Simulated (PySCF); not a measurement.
# C₂H₅F₃SSi: core binding energies at several levels of theory

How much do the core binding energies of C₂H₅F₃SSi (`CCS[Si](F)(F)F`) depend on the level of theory, and what does each level cost?

Computed with PySCF 2.14.0, with density-fitted response routines of our own, on a single molecule in the gas phase. Atoms count from 0, in the outputs and in this text.

## (1) Starting geometry

12 atoms, charge 0, multiplicity 1; geometry from: GFN2-xTB. The atoms were then displaced at random by about 0.01 Å, so the start is not that level's minimum.

Bonds of the start (Å): C0–C1 1.48, C1–S2 1.83, S2–Si3 2.13, Si3–F4 1.54, Si3–F5 1.60, Si3–F6 1.58, C0–H7 1.11, C0–H8 1.08, C0–H9 1.09, C1–H10 1.08, C1–H11 1.09.

## (2) Relaxing the molecule at PBE0-D3(BJ)/def2-SVP

The job: settings as JSON, then the geometry in Å.

```
{"job": {"xc": "PBE0", "basis": "def2-SVP", "d3": "d3bj", "grid": 1, "shake": 0.01, "kind": "geom"}, "charge": 0, "multiplicity": 1}
C     -1.535340     0.176480    -0.168580
C     -0.818140    -0.856780     0.618260
S      0.512950    -0.138180     1.650640
Si     1.942190     0.462240     0.193220
F      3.345770     0.683910     0.791030
F      1.575710     1.800580    -0.598430
F      2.088290    -0.602950    -0.971190
H     -1.922980     0.981430     0.483070
H     -0.909290     0.672820    -0.892810
H     -2.397560    -0.260200    -0.680660
H     -0.377420    -1.611300    -0.015200
H     -1.464480    -1.336320     1.346330
```

Started as:

```bash
$ OMP_NUM_THREADS=1 python probes_run.py task.json out
```

One launch serves the whole session: the jobs run in the order shown.

Output:

```text
step   0  E = -1065.50913084  max force = 0.048364
step   1  E = -1065.51438370  max force = 0.010606
step   2  E = -1065.51544726  max force = 0.003476
step   3  E = -1065.51563690  max force = 0.001679
step   4  E = -1065.51584539  max force = 0.004177
step   5  E = -1065.51594052  max force = 0.002981
step   6  E = -1065.51600701  max force = 0.000777
step   7  E = -1065.51601342  max force = 0.000310
optimisation converged
```

It took 68 s on 1 thread of Arm Neoverse V1, shared host; peak memory 0.52 GiB.

The steps of the relaxation:

```tsv
step	energy from step 0 (eV)	largest force component (eV/Å)
0	0.0000	2.4870
1	-0.1429	0.5454
2	-0.1719	0.1787
3	-0.1770	0.0863
4	-0.1827	0.2148
5	-0.1853	0.1533
6	-0.1871	0.0400
7	-0.1873	0.0159
```

Close pairs (by a distance rule), those that changed most:

```tsv
bond	before (Å)	after (Å)	change (Å)
Si3–F4	1.542	1.598	+0.056
S2–Si3	2.128	2.086	-0.042
C0–C1	1.484	1.514	+0.030
C0–H8	1.078	1.100	+0.021
C1–H10	1.079	1.100	+0.021
Si3–F6	1.585	1.604	+0.019
C1–H11	1.085	1.100	+0.015
C1–S2	1.831	1.846	+0.014
```

The next job starts from the end point, and lists it.

```tsv
at the end point	value
point group (found at 0.08 Å tolerance)	C1
rotational constants (GHz, main isotopes)	2.640, 1.266, 1.137
dipole moment (D)	2.72
```

## (3) Core holes by ΔSCF: SCAN, X2C

The job: settings as JSON, then the geometry in Å.

```
{"job": {"kind": "xps"}, "charge": 0, "multiplicity": 1}
C     -1.619543     0.165718    -0.060681
C     -0.701221    -0.858577     0.571557
S      0.619982    -0.125083     1.631250
Si     1.914271     0.505588     0.122435
F      3.299624     0.962076     0.775382
F      1.365487     1.735010    -0.751528
F      2.196405    -0.660539    -0.942713
H     -2.078732     0.810508     0.702595
H     -1.079519     0.812894    -0.767198
H     -2.425475    -0.343849    -0.612143
H     -0.222739    -1.508920    -0.175169
H     -1.245700    -1.513895     1.267077
```

Level: delta-SCF UKS SCAN, pcX-2 on the ionised atom, pcseg-1 elsewhere, spin-free X2C.

Output:

```text
ground state, core basis on atom 0 (C), 162 functions
  cycle   1  E = -1068.16615268  |g| = 8.30e-01
  cycle   2  E = -1067.95963949  |g| = 1.41e+00
  cycle   3  E = -1068.28978772  |g| = 1.02e-01
  cycle   4  E = -1068.29210405  |g| = 3.72e-02
  cycle   5  E = -1068.29245549  |g| = 9.61e-03
  cycle   6  E = -1068.29248435  |g| = 3.05e-03
  cycle   7  E = -1068.29248638  |g| = 1.31e-03
  cycle   8  E = -1068.29248611  |g| = 3.86e-04
  E(ground) = -1068.32897277 Eh
hole in C 1s of atom 0
  cycle   1  E = -1057.02994559  |g| = 1.50e+00
  cycle   2  E = -1056.37484713  |g| = 1.80e+00
  cycle   3  E = -1057.53020555  |g| = 3.52e-01
  cycle   4  E = -1057.56298953  |g| = 2.06e-01
  cycle   5  E = -1057.58654973  |g| = 5.16e-02
  cycle   6  E = -1057.58758875  |g| = 1.72e-02
  cycle   7  E = -1057.58768431  |g| = 8.50e-03
  cycle   8  E = -1057.58770821  |g| = 3.09e-03
  cycle   9  E = -1057.58771402  |g| = 1.10e-03
  cycle  10  E = -1057.58771355  |g| = 6.97e-04
  cycle  11  E = -1057.58771388  |g| = 2.45e-04
  E(ion) = -1057.62386390 Eh   <S^2> = 0.7676   hole on atom = 1.000   binding energy = 291.301 eV
ground state, core basis on atom 1 (C), 162 functions
  cycle   1  E = -1068.29412777  |g| = 5.92e-02
  cycle   2  E = -1068.29407020  |g| = 2.60e-02
  cycle   3  E = -1068.29412623  |g| = 2.14e-02
  cycle   4  E = -1068.29423819  |g| = 3.57e-03
  cycle   5  E = -1068.29423830  |g| = 5.57e-04
  cycle   6  E = -1068.29423815  |g| = 8.18e-05
  E(ground) = -1068.33050851 Eh
hole in C 1s of atom 1
  cycle   1  E = -1056.98248677  |g| = 1.51e+00
  cycle   2  E = -1055.93813380  |g| = 2.04e+00
  cycle   3  E = -1057.47464277  |g| = 4.24e-01
  cycle   4  E = -1057.54016339  |g| = 1.99e-01
  cycle   5  E = -1057.55561131  |g| = 8.36e-02
  cycle   6  E = -1057.55771486  |g| = 2.39e-02
  cycle   7  E = -1057.55796383  |g| = 6.44e-03
  cycle   8  E = -1057.55799380  |g| = 3.52e-03
  cycle   9  E = -1057.55800380  |g| = 1.94e-03
  cycle  10  E = -1057.55800943  |g| = 1.21e-03
  cycle  11  E = -1057.55800842  |g| = 4.19e-04
  E(ion) = -1057.59551760 Eh   <S^2> = 0.7784   hole on atom = 1.000   binding energy = 292.114 eV
ground state, core basis on atom 2 (S), 173 functions
  cycle   1  E = -1068.44094266  |g| = 4.05e-01
  cycle   2  E = -1068.44068623  |g| = 4.98e-02
  cycle   3  E = -1068.43979236  |g| = 7.59e-02
  cycle   4  E = -1068.44137306  |g| = 7.03e-03
  cycle   5  E = -1068.44137503  |g| = 4.39e-03
  cycle   6  E = -1068.44137803  |g| = 3.89e-04
  E(ground) = -1068.46370921 Eh
hole in S 1s of atom 2
  cycle   1  E = -976.17907688  |g| = 5.08e+00
  cycle   2  E = -976.33086526  |g| = 2.25e+00
  cycle   3  E = -976.72521668  |g| = 1.15e+00
  cycle   4  E = -977.33563442  |g| = 3.93e-01
  cycle   5  E = -977.38564389  |g| = 1.82e-01
  cycle   6  E = -977.39730868  |g| = 4.00e-02
  cycle   7  E = -977.39774140  |g| = 1.80e-02
  cycle   8  E = -977.39785845  |g| = 6.65e-03
  cycle   9  E = -977.39786827  |g| = 3.79e-03
  cycle  10  E = -977.39787547  |g| = 4.99e-04
  E(ion) = -977.41260400 Eh   <S^2> = 0.7514   hole on atom = 1.000   binding energy = 2477.627 eV
hole in S 2p of atom 2
  cycle   1  E = -1061.73797656  |g| = 1.53e+00
  cycle   2  E = -1061.55261788  |g| = 1.36e+00
  cycle   3  E = -1062.10012498  |g| = 4.18e-01
  cycle   4  E = -1062.17297798  |g| = 1.67e-01
  cycle   5  E = -1062.18008350  |g| = 6.60e-02
  cycle   6  E = -1062.18177916  |g| = 1.94e-02
  cycle   7  E = -1062.18193154  |g| = 7.35e-03
  cycle   8  E = -1062.18195331  |g| = 2.89e-03
  cycle   9  E = -1062.18195584  |g| = 1.02e-03
  cycle  10  E = -1062.18195749  |g| = 4.54e-04
  E(ion) = -1062.21176086 Eh   <S^2> = 0.7530   hole on atom = 1.001   binding energy = 170.124 eV
  2p3/2 = 169.870 eV   2p1/2 = 171.115 eV
ground state, core basis on atom 3 (Si), 173 functions
  cycle   1  E = -1068.41879263  |g| = 2.97e-01
  cycle   2  E = -1068.41853311  |g| = 9.27e-02
  cycle   3  E = -1068.41794464  |g| = 1.01e-01
  cycle   4  E = -1068.41982946  |g| = 1.80e-02
  cycle   5  E = -1068.41987888  |g| = 2.10e-03
  cycle   6  E = -1068.41988009  |g| = 4.08e-04
  E(ground) = -1068.41415942 Eh
hole in Si 1s of atom 3
  cycle   1  E = -999.36860152  |g| = 4.35e+00
  cycle   2  E = -998.70668176  |g| = 2.53e+00
  cycle   3  E = -999.38197680  |g| = 1.32e+00
  cycle   4  E = -1000.34457545  |g| = 3.78e-01
  cycle   5  E = -1000.38985433  |g| = 1.69e-01
  cycle   6  E = -1000.39947042  |g| = 8.09e-02
  cycle   7  E = -1000.40241713  |g| = 1.79e-02
  cycle   8  E = -1000.40259425  |g| = 5.13e-03
  cycle   9  E = -1000.40260681  |g| = 1.95e-03
  cycle  10  E = -1000.40260696  |g| = 1.12e-03
  cycle  11  E = -1000.40260554  |g| = 4.58e-04
  E(ion) = -1000.40868076 Eh   <S^2> = 0.7522   hole on atom = 1.000   binding energy = 1850.523 eV
hole in Si 2p of atom 3
  cycle   1  E = -1064.04021082  |g| = 1.25e+00
  cycle   2  E = -1063.50164960  |g| = 1.48e+00
  cycle   3  E = -1064.20157048  |g| = 5.15e-01
  cycle   4  E = -1064.34553508  |g| = 1.06e-01
  cycle   5  E = -1064.35017703  |g| = 4.06e-02
  cycle   6  E = -1064.35069706  |g| = 2.39e-02
  cycle   7  E = -1064.35089196  |g| = 6.77e-03
  cycle   8  E = -1064.35090612  |g| = 2.47e-03
  cycle   9  E = -1064.35090908  |g| = 6.30e-04
  cycle  10  E = -1064.35091041  |g| = 2.98e-04
  E(ion) = -1064.35879888 Eh   <S^2> = 0.7518   hole on atom = 1.003   binding energy = 110.352 eV
  2p3/2 = 110.172 eV   2p1/2 = 110.799 eV
ground state, core basis on atom 4 (F), 162 functions
  cycle   1  E = -1068.33909729  |g| = 1.28e-01
  cycle   2  E = -1068.33805601  |g| = 1.04e-01
  cycle   3  E = -1068.33907855  |g| = 6.61e-02
  cycle   4  E = -1068.33969232  |g| = 7.27e-03
  cycle   5  E = -1068.33970885  |g| = 1.34e-03
  cycle   6  E = -1068.33970772  |g| = 2.69e-04
  E(ground) = -1068.37935378 Eh
hole in F 1s of atom 4
  cycle   1  E = -1041.96206353  |g| = 2.58e+00
  cycle   2  E = -1041.84768624  |g| = 2.14e+00
  cycle   3  E = -1042.77241208  |g| = 4.20e-01
  cycle   4  E = -1042.78442785  |g| = 3.57e-01
  cycle   5  E = -1042.85116142  |g| = 2.95e-02
  cycle   6  E = -1042.85143295  |g| = 1.70e-02
  cycle   7  E = -1042.85153562  |g| = 6.56e-03
  cycle   8  E = -1042.85154970  |g| = 2.19e-03
  cycle   9  E = -1042.85155246  |g| = 5.28e-04
  cycle  10  E = -1042.85155288  |g| = 3.30e-04
  E(ion) = -1042.89867126 Eh   <S^2> = 0.7565   hole on atom = 1.000   binding energy = 693.365 eV
```

Run time: 54 s. Hardware: 1 thread of Arm Neoverse V1, shared host; peak memory 0.7 GiB.

Binding energies by hole, beside the orbital energy of the ground state; the difference holds orbital relaxation and, for a density functional, its self-interaction error:

```tsv
hole	stands for	environment	ΔSCF (eV; 2p as the shell's mean)	−ε (eV)	⟨S²⟩
C1s on C0	C0	methyl carbon	291.30	274.1	0.768
C1s on C1	C1	sp3 CH2 bonded to S	292.11	275.5	0.778
S1s on S2	S2	sulfur bonded to C, Si	2477.63	2415.6	0.751
S2p on S2	S2	sulfur bonded to C, Si	170.28	158.7	0.753
Si1s on Si3	Si3	silicon bonded to 3 F, S	1850.52	1796.8	0.752
Si2p on Si3	Si3	silicon bonded to 3 F, S	110.38	99.3	0.752
F1s on F4	F4, F5, F6	fluorine bonded to Si	693.36	667.3	0.757
```

Each hole run stands for the others of its class of like atoms.

With the spin-orbit splitting: S2 2p3/2 169.87, 2p1/2 171.11 eV; Si3 2p3/2 110.17, 2p1/2 110.80 eV. The table gives each 2p level as the mean over the whole 2p shell (two parts 2p3/2, one part 2p1/2), which differs a little from the single hole in the log.

## (4) Core holes by ΔSCF: B3LYP, X2C

Settings changed since step 3:

```diff
@@ -1,2 +1,2 @@
-{"job": {"kind": "xps"}, "charge": 0, "multiplicity": 1}
+{"job": {"kind": "xps", "xc": "B3LYP"}, "charge": 0, "multiplicity": 1}
 C     -1.619543     0.165718    -0.060681
```

Level: delta-SCF UKS B3LYP, pcX-2 on the ionised atom, pcseg-1 elsewhere, spin-free X2C.

Output:

```text
ground state, core basis on atom 0 (C), 162 functions
  cycle   1  E = -1068.28906197  |g| = 8.25e-01
  cycle   2  E = -1068.14090604  |g| = 1.28e+00
  cycle   3  E = -1068.41292719  |g| = 7.49e-02
  cycle   4  E = -1068.41416126  |g| = 2.76e-02
  cycle   5  E = -1068.41436095  |g| = 4.81e-03
  cycle   6  E = -1068.41436624  |g| = 7.52e-04
  cycle   7  E = -1068.41436818  |g| = 2.78e-04
  E(ground) = -1068.41361842 Eh
hole in C 1s of atom 0
  cycle   1  E = -1057.15650966  |g| = 1.51e+00
  cycle   2  E = -1056.67767844  |g| = 1.70e+00
  cycle   3  E = -1057.67363846  |g| = 2.70e-01
  cycle   4  E = -1057.69952597  |g| = 1.09e-01
  cycle   5  E = -1057.70586541  |g| = 2.93e-02
  cycle   6  E = -1057.70626741  |g| = 6.98e-03
  cycle   7  E = -1057.70629001  |g| = 2.51e-03
  cycle   8  E = -1057.70629268  |g| = 1.29e-03
  cycle   9  E = -1057.70629563  |g| = 5.08e-04
  cycle  10  E = -1057.70629622  |g| = 1.86e-04
  E(ion) = -1057.70551243 Eh   <S^2> = 0.7598   hole on atom = 1.000   binding energy = 291.382 eV
ground state, core basis on atom 1 (C), 162 functions
  cycle   1  E = -1068.41542622  |g| = 4.28e-02
  cycle   2  E = -1068.41537960  |g| = 2.06e-02
  cycle   3  E = -1068.41540489  |g| = 1.77e-02
  cycle   4  E = -1068.41548311  |g| = 1.29e-03
  cycle   5  E = -1068.41548301  |g| = 2.68e-04
  E(ground) = -1068.41470441 Eh
hole in C 1s of atom 1
  cycle   1  E = -1057.11166435  |g| = 1.52e+00
  cycle   2  E = -1056.30132964  |g| = 1.93e+00
  cycle   3  E = -1057.62940731  |g| = 3.30e-01
  cycle   4  E = -1057.67308707  |g| = 1.13e-01
  cycle   5  E = -1057.67908336  |g| = 3.96e-02
  cycle   6  E = -1057.67959597  |g| = 1.11e-02
  cycle   7  E = -1057.67964961  |g| = 2.27e-03
  cycle   8  E = -1057.67965472  |g| = 1.25e-03
  cycle   9  E = -1057.67965652  |g| = 4.60e-04
  E(ion) = -1057.67886783 Eh   <S^2> = 0.7629   hole on atom = 1.000   binding energy = 292.137 eV
ground state, core basis on atom 2 (S), 173 functions
  cycle   1  E = -1068.55041615  |g| = 2.23e-01
  cycle   2  E = -1068.55051973  |g| = 3.83e-02
  cycle   3  E = -1068.55051359  |g| = 2.75e-02
  cycle   4  E = -1068.55064793  |g| = 8.35e-03
  cycle   5  E = -1068.55066721  |g| = 1.24e-03
  cycle   6  E = -1068.55066827  |g| = 1.36e-04
  E(ground) = -1068.54986750 Eh
hole in S 1s of atom 2
  cycle   1  E = -976.37115959  |g| = 5.14e+00
  cycle   2  E = -976.70545999  |g| = 2.18e+00
  cycle   3  E = -977.21925374  |g| = 8.78e-01
  cycle   4  E = -977.53299480  |g| = 3.18e-01
  cycle   5  E = -977.57180878  |g| = 1.15e-01
  cycle   6  E = -977.57645785  |g| = 1.99e-02
  cycle   7  E = -977.57659871  |g| = 8.84e-03
  cycle   8  E = -977.57663184  |g| = 1.67e-03
  cycle   9  E = -977.57663383  |g| = 3.99e-04
  E(ion) = -977.57589775 Eh   <S^2> = 0.7515   hole on atom = 1.000   binding energy = 2475.528 eV
hole in S 2p of atom 2
  cycle   1  E = -1061.87687539  |g| = 1.52e+00
  cycle   2  E = -1061.82944012  |g| = 1.24e+00
  cycle   3  E = -1062.27415357  |g| = 2.70e-01
  cycle   4  E = -1062.30249873  |g| = 1.27e-01
  cycle   5  E = -1062.30760745  |g| = 3.65e-02
  cycle   6  E = -1062.30818038  |g| = 7.09e-03
  cycle   7  E = -1062.30820308  |g| = 1.14e-03
  cycle   8  E = -1062.30820320  |g| = 6.21e-04
  cycle   9  E = -1062.30820349  |g| = 1.46e-04
  E(ion) = -1062.30750435 Eh   <S^2> = 0.7519   hole on atom = 1.001   binding energy = 169.863 eV
  2p3/2 = 169.562 eV   2p1/2 = 170.790 eV
ground state, core basis on atom 3 (Si), 173 functions
  cycle   1  E = -1068.51125415  |g| = 1.78e-01
  cycle   2  E = -1068.51139093  |g| = 7.38e-02
  cycle   3  E = -1068.51175136  |g| = 4.87e-02
  cycle   4  E = -1068.51217098  |g| = 1.16e-02
  cycle   5  E = -1068.51218931  |g| = 1.73e-03
  cycle   6  E = -1068.51219162  |g| = 1.18e-04
  E(ground) = -1068.51183916 Eh
hole in Si 1s of atom 3
  cycle   1  E = -999.50162884  |g| = 4.39e+00
  cycle   2  E = -999.33383367  |g| = 2.30e+00
  cycle   3  E = -999.91069330  |g| = 1.11e+00
  cycle   4  E = -1000.51303245  |g| = 3.17e-01
  cycle   5  E = -1000.55018275  |g| = 1.02e-01
  cycle   6  E = -1000.55389943  |g| = 3.77e-02
  cycle   7  E = -1000.55459125  |g| = 7.58e-03
  cycle   8  E = -1000.55462110  |g| = 2.13e-03
  cycle   9  E = -1000.55462323  |g| = 5.77e-04
  cycle  10  E = -1000.55462216  |g| = 2.74e-04
  E(ion) = -1000.55426818 Eh   <S^2> = 0.7516   hole on atom = 1.000   binding energy = 1849.220 eV
hole in Si 2p of atom 3
  cycle   1  E = -1064.14244200  |g| = 1.24e+00
  cycle   2  E = -1063.86877367  |g| = 1.28e+00
  cycle   3  E = -1064.37131865  |g| = 4.12e-01
  cycle   4  E = -1064.45438151  |g| = 7.33e-02
  cycle   5  E = -1064.45602125  |g| = 3.26e-02
  cycle   6  E = -1064.45645317  |g| = 9.34e-03
  cycle   7  E = -1064.45649379  |g| = 1.76e-03
  cycle   8  E = -1064.45649666  |g| = 7.62e-04
  cycle   9  E = -1064.45649485  |g| = 2.76e-04
  E(ion) = -1064.45613232 Eh   <S^2> = 0.7519   hole on atom = 1.003   binding energy = 110.361 eV
  2p3/2 = 110.185 eV   2p1/2 = 110.807 eV
ground state, core basis on atom 4 (F), 162 functions
  cycle   1  E = -1068.46750592  |g| = 8.97e-02
  cycle   2  E = -1068.46714784  |g| = 6.76e-02
  cycle   3  E = -1068.46765284  |g| = 3.83e-02
  cycle   4  E = -1068.46786425  |g| = 4.62e-03
  cycle   5  E = -1068.46787083  |g| = 8.15e-04
  cycle   6  E = -1068.46787181  |g| = 2.03e-04
  E(ground) = -1068.46748907 Eh
hole in F 1s of atom 4
  cycle   1  E = -1042.10085800  |g| = 2.60e+00
  cycle   2  E = -1042.12998081  |g| = 2.09e+00
  cycle   3  E = -1042.96329100  |g| = 3.12e-01
  cycle   4  E = -1042.97148706  |g| = 2.39e-01
  cycle   5  E = -1042.99783464  |g| = 1.80e-02
  cycle   6  E = -1042.99788363  |g| = 1.21e-02
  cycle   7  E = -1042.99796240  |g| = 1.78e-03
  cycle   8  E = -1042.99796504  |g| = 6.70e-04
  cycle   9  E = -1042.99796423  |g| = 2.65e-04
  E(ion) = -1042.99787362 Eh   <S^2> = 0.7544   hole on atom = 1.000   binding energy = 693.064 eV
```

Run time: 79 s. Hardware: 1 thread of Arm Neoverse V1, shared host; peak memory 0.72 GiB.

The holes in one table. −ε is the ground-state orbital energy:

```tsv
hole	stands for	environment	ΔSCF (eV; 2p as the shell's mean)	−ε (eV)	⟨S²⟩
C1s on C0	C0	methyl carbon	291.38	277.4	0.760
C1s on C1	C1	sp3 CH2 bonded to S	292.14	278.7	0.763
S1s on S2	S2	sulfur bonded to C, Si	2475.53	2425.7	0.752
S2p on S2	S2	sulfur bonded to C, Si	169.97	160.9	0.752
Si1s on Si3	Si3	silicon bonded to 3 F, S	1849.22	1806.2	0.752
Si2p on Si3	Si3	silicon bonded to 3 F, S	110.39	101.8	0.752
F1s on F4	F4, F5, F6	fluorine bonded to Si	693.06	672.8	0.754
```

Each hole run stands for the others of its class of like atoms.

With the spin-orbit splitting: S2 2p3/2 169.56, 2p1/2 170.79 eV; Si3 2p3/2 110.18, 2p1/2 110.81 eV. The table gives each 2p level as the mean over the whole 2p shell (two parts 2p3/2, one part 2p1/2), which differs a little from the single hole in the log.

[end of part 1 of 4]
